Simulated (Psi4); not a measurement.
# CH2NSn (SMILES N#[C][SnH2]): a chain of runs, part 2 of 3

Psi4 1.11. Earlier steps stand in the parts before.

**4. The singlet cation: a structure relaxation at PBE0/def2-TZVPD (density fitting) (run 3)**

Input file run.py:

```python
import psi4

psi4.set_memory(1600000000)
psi4.set_num_threads(1)
psi4.core.set_output_file('output.dat', False)

m = psi4.geometry("""
1 1
N      0.835011    -1.537075     1.665328
C      0.506708    -0.852340     0.796280
Sn     0.009383     0.331337    -0.886263
H     -1.648824     0.038010    -1.186107
H      0.349851     1.945487    -0.434390
symmetry c1
""")

options = {'basis': 'def2-TZVPD', 'geom_maxiter': 50}
psi4.set_options(options)

E = psi4.optimize('pbe0')
print(f'pbe0 energy: {E:.10f} Eh')
print(m.to_string(dtype='xyz', units='Angstrom'))
```

Command:

```
$ python run.py
```

output.dat:

```text
gradient() will perform analytic gradient computation.

   => Loading Basis Set <=

    Name: DEF2-TZVPD
    Role: ORBITAL
    Keyword: BASIS

    !!!  WARNING: ECP capability is in beta. Please check occupations closely.  !!!

         ---------------------------------------------------------
                                   SCF
                              RKS Reference
                        1 Threads,   1525 MiB Core
         ---------------------------------------------------------

  ==> Geometry <==

    Molecular point group: c1
    Full point group: C1

    Geometry (in Angstrom), charge = 1, multiplicity = 1:

       Center              X                  Y                   Z               Mass
    ------------   -----------------  -----------------  -----------------  -----------------
         N            0.716102051880    -1.604511021556     2.172511083018    14.003074004430
         C            0.387799051880    -0.919776021556     1.303463083018    12.000000000000
         SN          -0.109525948120     0.263900978444    -0.379079916982   119.902201630000
         H           -1.767732948120    -0.029426021556    -0.678923916982     1.007825032230
         H            0.230942051880     1.878050978444     0.072793083018     1.007825032230

  Running in c1 symmetry.

  Rotational constants: A =      3.10833  B =      0.09813  C =      0.09654 [cm^-1]
  Rotational constants: A =  93185.26615  B =   2941.94805  C =   2894.11770 [MHz]
  Nuclear repulsion =   94.876032429882073

  Charge       = 1
  Multiplicity = 1
  Electrons    = 36
  Nalpha       = 18
  Nbeta        = 18

  ==> Algorithm <==

  SCF Algorithm Type is DF.
  DIIS enabled.
  MOM disabled.
  Fractional occupation disabled.
  Guess Type is SAD.
  Energy threshold   = 1.00e-08
  Density threshold  = 1.00e-08
  Integral threshold = 1.00e-12

  ==> Primary Basis <==

  Basis Set: DEF2-TZVPD
    Blend: DEF2-TZVPD
    Number of shells: 54
    Number of basis functions: 148
    Number of Cartesian functions: 170
    Spherical Harmonics?: true
    Max angular momentum: 3

  Core potential: DEF2-TZVPD
    Number of shells: 4
    Number of ECP primitives: 18
    Number of ECP core electrons: 28
    Max angular momentum: 3

  ==> DFT Potential <==

   => LibXC <=

    Version 7.1.2

   => Composite Functional: PBE0 <=

    PBE0 Hyb-GGA Exchange-Correlation Functional

    Deriv               =              1
    GGA                 =           TRUE
    Meta                =          FALSE

    Exchange Hybrid     =           TRUE
    MP2 Hybrid          =          FALSE

   => Exchange Functionals <=

    0.7500   Perdew, Burke & Ernzerhof

   => Exact (HF) Exchange <=

    0.2500               HF

   => Correlation Functionals <=

    1.0000   Perdew, Burke & Ernzerhof

   => LibXC Density Thresholds  <==

    XC_HYB_GGA_XC_PBEH:  1.00E-15

   => Molecular Quadrature <=

    Radial Scheme          =       TREUTLER
    Pruning Scheme         =           NONE
    Nuclear Scheme         =       TREUTLER

    Blocking Scheme        =         OCTREE
    BS radius alpha        =              1
    Pruning alpha          =              1
    Radial Points          =             75
    Spherical Points       =            302
    Total Points           =         109892
    Total Blocks           =            881
    Max Points             =            256
    Max Functions          =            146
    Weights Tolerance      =       1.00E-15

   => Loading Basis Set <=

    Name: (DEF2-TZVPD AUX)
    Role: JKFIT
    Keyword: DF_BASIS_SCF

  ==> Integral Setup <==

  DFHelper Memory: AOs need 0.072 GiB; user supplied 0.734 GiB.
  SCF_SUBTYPE=INCORE selected. In-core MEM_DF algorithm will be used.
  Using in-core AOs.

  ==> MemDFJK: Density-Fitted J/K Matrices <==

    J tasked:                   Yes
    K tasked:                   Yes
    wK tasked:                   No
    Memory [MiB]:               751
    Algorithm:                 Core
    Schwarz Cutoff:           1E-12
    Mask sparsity (%):       1.7440
    Fitting Condition:        1E-10

   => Auxiliary Basis Set <=

  Basis Set: (DEF2-TZVPD AUX)
    Blend: DEF2-UNIVERSAL-JKFIT
    Number of shells: 108
    Number of basis functions: 406
    Number of Cartesian functions: 531
    Spherical Harmonics?: true
    Max angular momentum: 5

  Cached 100.0% of DFT collocation blocks in 0.384 [GiB].

  Minimum eigenvalue in the overlap matrix is 9.2589654847E-05.
  Reciprocal condition number of the overlap matrix is 1.2338499595E-05.
    Using symmetric orthogonalization.

  ==> Pre-Iterations <==

  SCF Guess: Superposition of Atomic Densities via on-the-fly atomic UHF (no occupation information).

   -------------------------
    Irrep   Nso     Nmo
   -------------------------
     A        148     148
   -------------------------
    Total     148     148
   -------------------------

  ==> Iterations <==

                           Total Energy        Delta E     RMS |[F,P]|

   @DF-RKS iter SAD:  -306.63819693979144   -3.06638e+02   0.00000e+00
   @DF-RKS iter   1:  -307.69411214814983   -1.05592e+00   4.53627e-03 DIIS/ADIIS
   @DF-RKS iter   2:  -307.53915550219597    1.54957e-01   5.25327e-03 DIIS/ADIIS
   @DF-RKS iter   3:  -307.85548453513576   -3.16329e-01   1.45525e-03 DIIS/ADIIS
   @DF-RKS iter   4:  -307.87845164430541   -2.29671e-02   6.77422e-04 DIIS/ADIIS
   @DF-RKS iter   5:  -307.88025717504769   -1.80553e-03   4.96533e-04 DIIS/ADIIS
   @DF-RKS iter   6:  -307.88254601533572   -2.28884e-03   5.06014e-05 DIIS
   @DF-RKS iter   7:  -307.88257635142378   -3.03361e-05   9.56643e-06 DIIS
   @DF-RKS iter   8:  -307.88257716545047   -8.14027e-07   3.41507e-06 DIIS
   @DF-RKS iter   9:  -307.88257730061957   -1.35169e-07   9.54966e-07 DIIS
   @DF-RKS iter  10:  -307.88257731473448   -1.41149e-08   2.51887e-07 DIIS
   @DF-RKS iter  11:  -307.88257731572173   -9.87256e-10   3.00438e-08 DIIS
   @DF-RKS iter  12:  -307.88257731574288   -2.11458e-11   7.30283e-09 DIIS
  Energy and wave function converged.
[... 27 lines left out ...]
    Final Occupation by Irrep:
[... 5 lines left out ...]
  @DF-RKS Final Energy:  -307.88257731574288
[... 3 lines left out ...]
    Nuclear Repulsion Energy =             94.8760324298820734
    One-Electron Energy =                -681.9159841192181375
    Two-Electron Energy =                 302.4859941862377468
    DFT Exchange-Correlation Energy =     -23.3286198126445932
    Empirical Dispersion Energy =           0.0000000000000000
    VV10 Nonlocal Energy =                  0.0000000000000000
    Total Energy =                       -307.8825773157428785
[... 14 lines left out ...]
 Dipole X            :         -6.6819844            6.4121184           -0.2698660
 Dipole Y            :         18.1124007          -17.1885459            0.9238547
 Dipole Z            :        -28.2417516           26.6120059           -1.6297457
[... 79 lines left out ...]
    Weights Tolerance      =       1.00E-15
[... 64 lines left out ...]
    Weights Tolerance      =       1.00E-15
[... 47 lines left out ...]
	                                 ==> Convergence Check <==
[... 1 line left out ...]
	Measures of convergence in internal coordinates in au.
[... 4 lines left out ...]
	   Step    Total Energy     Delta E     Max Force     RMS Force      Max Disp      RMS Disp
[... 1 line left out ...]
	  Convergence Criteria     1.00e-06 *    3.00e-04 *             o    1.20e-03 *             o
[... 69 lines left out ...]
    Weights Tolerance      =       1.00E-15
[... 19 lines left out ...]
                           Total Energy        Delta E     RMS |[F,P]|
[... 1 line left out ...]
   @DF-RKS iter   0:  -307.91462301364328   -3.07915e+02   9.46250e-06
   @DF-RKS iter   1:  -307.91502698324297   -4.03970e-04   1.64900e-06 DIIS
   @DF-RKS iter   2:  -307.91502692402895    5.92140e-08   3.07864e-06 DIIS
   @DF-RKS iter   3:  -307.91502700959330   -8.55644e-08   7.24086e-07 DIIS
   @DF-RKS iter   4:  -307.91502701491925   -5.32594e-09   1.01030e-07 DIIS
   @DF-RKS iter   5:  -307.91502701503219   -1.12948e-10   2.94422e-08 DIIS
   @DF-RKS iter   6:  -307.91502701503958   -7.38964e-12   6.66425e-09 DIIS
  Energy and wave function converged.
[... 27 lines left out ...]
    Final Occupation by Irrep:
              A
    DOCC [    18 ]
    NA   [    18 ]
    NB   [    18 ]

  @DF-RKS Final Energy:  -307.91502701503958

   => Energetics <=

    Nuclear Repulsion Energy =             96.6367224160476184
    One-Electron Energy =                -685.3880888032708754
    Two-Electron Energy =                 304.1857213805402580
    DFT Exchange-Correlation Energy =     -23.3493820083565922
    Empirical Dispersion Energy =           0.0000000000000000
    VV10 Nonlocal Energy =                  0.0000000000000000
    Total Energy =                       -307.9150270150395841

Computation Completed

Properties will be evaluated at   0.000000,   0.000000,   0.000000 [a0]

Properties computed using the SCF density matrix

 Multipole Moments:

 ------------------------------------------------------------------------------------
     Multipole            Electronic (a.u.)      Nuclear  (a.u.)        Total (a.u.)
 ------------------------------------------------------------------------------------

 L = 1.  Multiply by 2.5417464519 to convert [e a0] to [Debye]
 Dipole X            :        -12.1675242           11.5142751           -0.6532491
 Dipole Y            :         21.0862491          -19.9569085            1.1293406
 Dipole Z            :        -21.2280011           20.0959690           -1.1320321
 Magnitude           :                                                    1.7273219

 ------------------------------------------------------------------------------------

	total time  =          3 seconds =       0.05 minutes

         ------------------------------------------------------------
                                   SCF GRAD
         ------------------------------------------------------------

  ==> Geometry <==

    Molecular point group: c1
    Full point group: C1

    Geometry (in Angstrom), charge = 1, multiplicity = 1:

       Center              X                  Y                   Z               Mass
    ------------   -----------------  -----------------  -----------------  -----------------
         N            1.037710587846    -1.789834599789     1.788861910609    14.003074004430
         C            0.586092722054    -1.028742669079     1.053153681728    12.000000000000
         SN          -0.172312741672     0.298821508280    -0.300998166593   119.902201630000
         H           -1.517287425963    -0.237739000941    -1.194049713132     1.007825032230
         H            0.620729296145     1.804222862530    -0.390617254375     1.007825032230

  Nuclear repulsion =   96.636722416047618

   => Molecular Quadrature <=

    Radial Scheme          =       TREUTLER
    Pruning Scheme         =           NONE
    Nuclear Scheme         =       TREUTLER

    Blocking Scheme        =         OCTREE
    BS radius alpha        =              1
    Pruning alpha          =              1
    Radial Points          =             75
    Spherical Points       =            302
    Total Points           =         109913
    Total Blocks           =            875
    Max Points             =            254
    Max Functions          =            146
    Weights Tolerance      =       1.00E-15

  -Total Gradient:
     Atom            X                  Y                   Z
    ------   -----------------  -----------------  -----------------
       1       -0.003120992885     0.005494586523    -0.005634291215
       2        0.002805067069    -0.005133725293     0.005505211467
       3        0.002039548721    -0.004469577229     0.003534383611
       4       -0.004627292495    -0.001693290381    -0.003040726677
       5        0.002898944992     0.005812085997    -0.000377257432

	total time  =          2 seconds =       0.03 minutes

    			-----------------------------------------

    			 OPTKING 3.0: for geometry optimizations

    			        with contributions from

    			-----------------------------------------

	                            ===> Fragment 1 <==

	 Z (Atomic Numbers)          Masses                          Geom
	       7.000000            14.003074          1.96098881 -3.38229720  3.38045909
	       6.000000            12.000000          1.10755473 -1.94404190  1.99017203
	      50.000000            119.902202        -0.32562389  0.56469081 -0.56880410
	       1.000000             1.007825         -2.86725769 -0.44926160 -2.25642694
	       1.000000             1.007825          1.17300837  3.40948708 -0.73815963

	 - Coordinate -           - BOHR/RAD -       - ANG/DEG -
	 R(1,2)           =         2.174816           1.150863
	 R(2,3)           =         3.859547           2.042384
	 R(3,4)           =         3.214976           1.701292
[... 5 lines of this table left out ...]
	 B(4,3,5)         =         2.238256         128.242600

	        --- Internal Coordinate Step in ANG or DEG, aJ/ANG or AJ/DEG ---
	-------------------------------------------------------------------------------
	           Coordinate      Previous         Force          Change          New
	           ----------      --------        ------          ------        ------
	               R(1,2)       1.15086        0.06967       -0.00000       1.15086
	               R(2,3)       2.04238        0.00355        0.00009       2.04247
	               R(3,4)       1.70129       -0.04768        0.00001       1.70131
[... 5 lines of this table left out ...]
	             B(4,3,5)     128.24260        0.00869       -0.00880     128.23380
	-------------------------------------------------------------------------------

	                                 ==> Convergence Check <==

	Measures of convergence in internal coordinates in au.

	Criteria marked as inactive (o), active & met (*), and active & unmet ( ).

	----------------------------------------------------------------------------------------------
	   Step    Total Energy     Delta E     Max Force     RMS Force      Max Disp      RMS Disp
	----------------------------------------------------------------------------------------------
	  Convergence Criteria     1.00e-06 *    3.00e-04 *             o    1.20e-03 *             o
	----------------------------------------------------------------------------------------------
	    50    -307.91502702   -2.02e-06      1.14e-01      6.59e-02 o    1.71e-04 *    9.25e-05 o  ~
	----------------------------------------------------------------------------------------------

Next Geometry in Ang
	Fragment 1 (Ang)

	    N   1.0377118600  -1.7899147229   1.7889378369
	    C   0.5861734169  -1.0288071308   1.0532031857
	   Sn  -0.1723132366   0.2988208421  -0.3009771347
	    H  -1.5172928415  -0.2376494169  -1.1941009315
	    H   0.6206532397   1.8042785294  -0.3907124982

    Structure for next step:
    Molecular point group: c1
    Full point group: C1

    Geometry (in Angstrom), charge = 1, multiplicity = 1:

    N            1.037706149522    -1.789902358182     1.788910583100
    C            0.586167706430    -1.028794766071     1.053175931832
    SN          -0.172318947084     0.298833206808    -0.301004388525
    H           -1.517298551890    -0.237637052190    -1.194128185278
    H            0.620647529253     1.804290894072    -0.390739752015

PsiException: Could not converge geometry optimization in 50 iterations.

[set-up sections that repeat, and orbital energies of the middle runs, are left out above]
```

Run time: 4.5 min. Hardware: 1 thread of Intel Xeon 6975P-C (Granite Rapids), shared host; peak memory 0.79 GiB.

The iterations ended before the threshold was met.

**5. The singlet anion: a single-point energy at PBE0/def2-TZVPD (density fitting, core potential) (run 4)**

Input file calc.py:

```python
import psi4

psi4.set_memory(1600000000)
psi4.set_num_threads(1)
psi4.core.set_output_file('output.dat', False)

molecule = psi4.geometry("""
-1 1
N      1.57794210    -2.90465078     3.14701383
C      0.95753935    -1.61068917     1.50475112
Sn     0.01773130     0.62613618    -1.67479434
H     -3.11582579     0.07182849    -2.24141738
H      0.66112257     3.67643761    -0.82087813
units au
symmetry c1
""")

result, w = psi4.energy('pbe0/def2-TZVPD', return_wfn=True)
print(f'total energy {result:.8f} hartree = {result * 27.211386:.5f} eV')
```

Command:

```
$ python calc.py
```

output.dat (excerpt; [...] marks lines left out):

```text
[...]
    !!!  WARNING: ECP capability is in beta. Please check occupations closely.  !!!
[...]
  Running in c1 symmetry.
[...]
  Nuclear repulsion =   94.876032545302664
[...]
  Multiplicity = 1
[...]
  Nalpha       = 19
  Nbeta        = 19
[...]
    Number of basis functions: 148
[...]
   @DF-RKS iter   1:  -307.85836770332054   -1.20162e+00   6.11166e-03 DIIS/ADIIS
[...]
   @DF-RKS iter   9:  -308.29965178731209   -6.47025e-08   4.51925e-07 DIIS
[...]
  @DF-RKS Final Energy:  -308.29965178731209
   => Energetics <=
    Nuclear Repulsion Energy =             94.8760325453026638
    One-Electron Energy =                -699.1691078057069717
    Two-Electron Energy =                 319.7122056771013945
    DFT Exchange-Correlation Energy =     -23.7187822040092122
    Empirical Dispersion Energy =           0.0000000000000000
    VV10 Nonlocal Energy =                  0.0000000000000000
    Total Energy =                       -308.2996517873120865
[...]
```

Standard output:

```text
total energy -308.29965179 hartree = -8389.26083 eV
```

It took 6 s on 1 thread of Intel Xeon 6975P-C (Granite Rapids), shared host; peak memory 0.67 GiB.

(Part 2 of 3 ends here.)
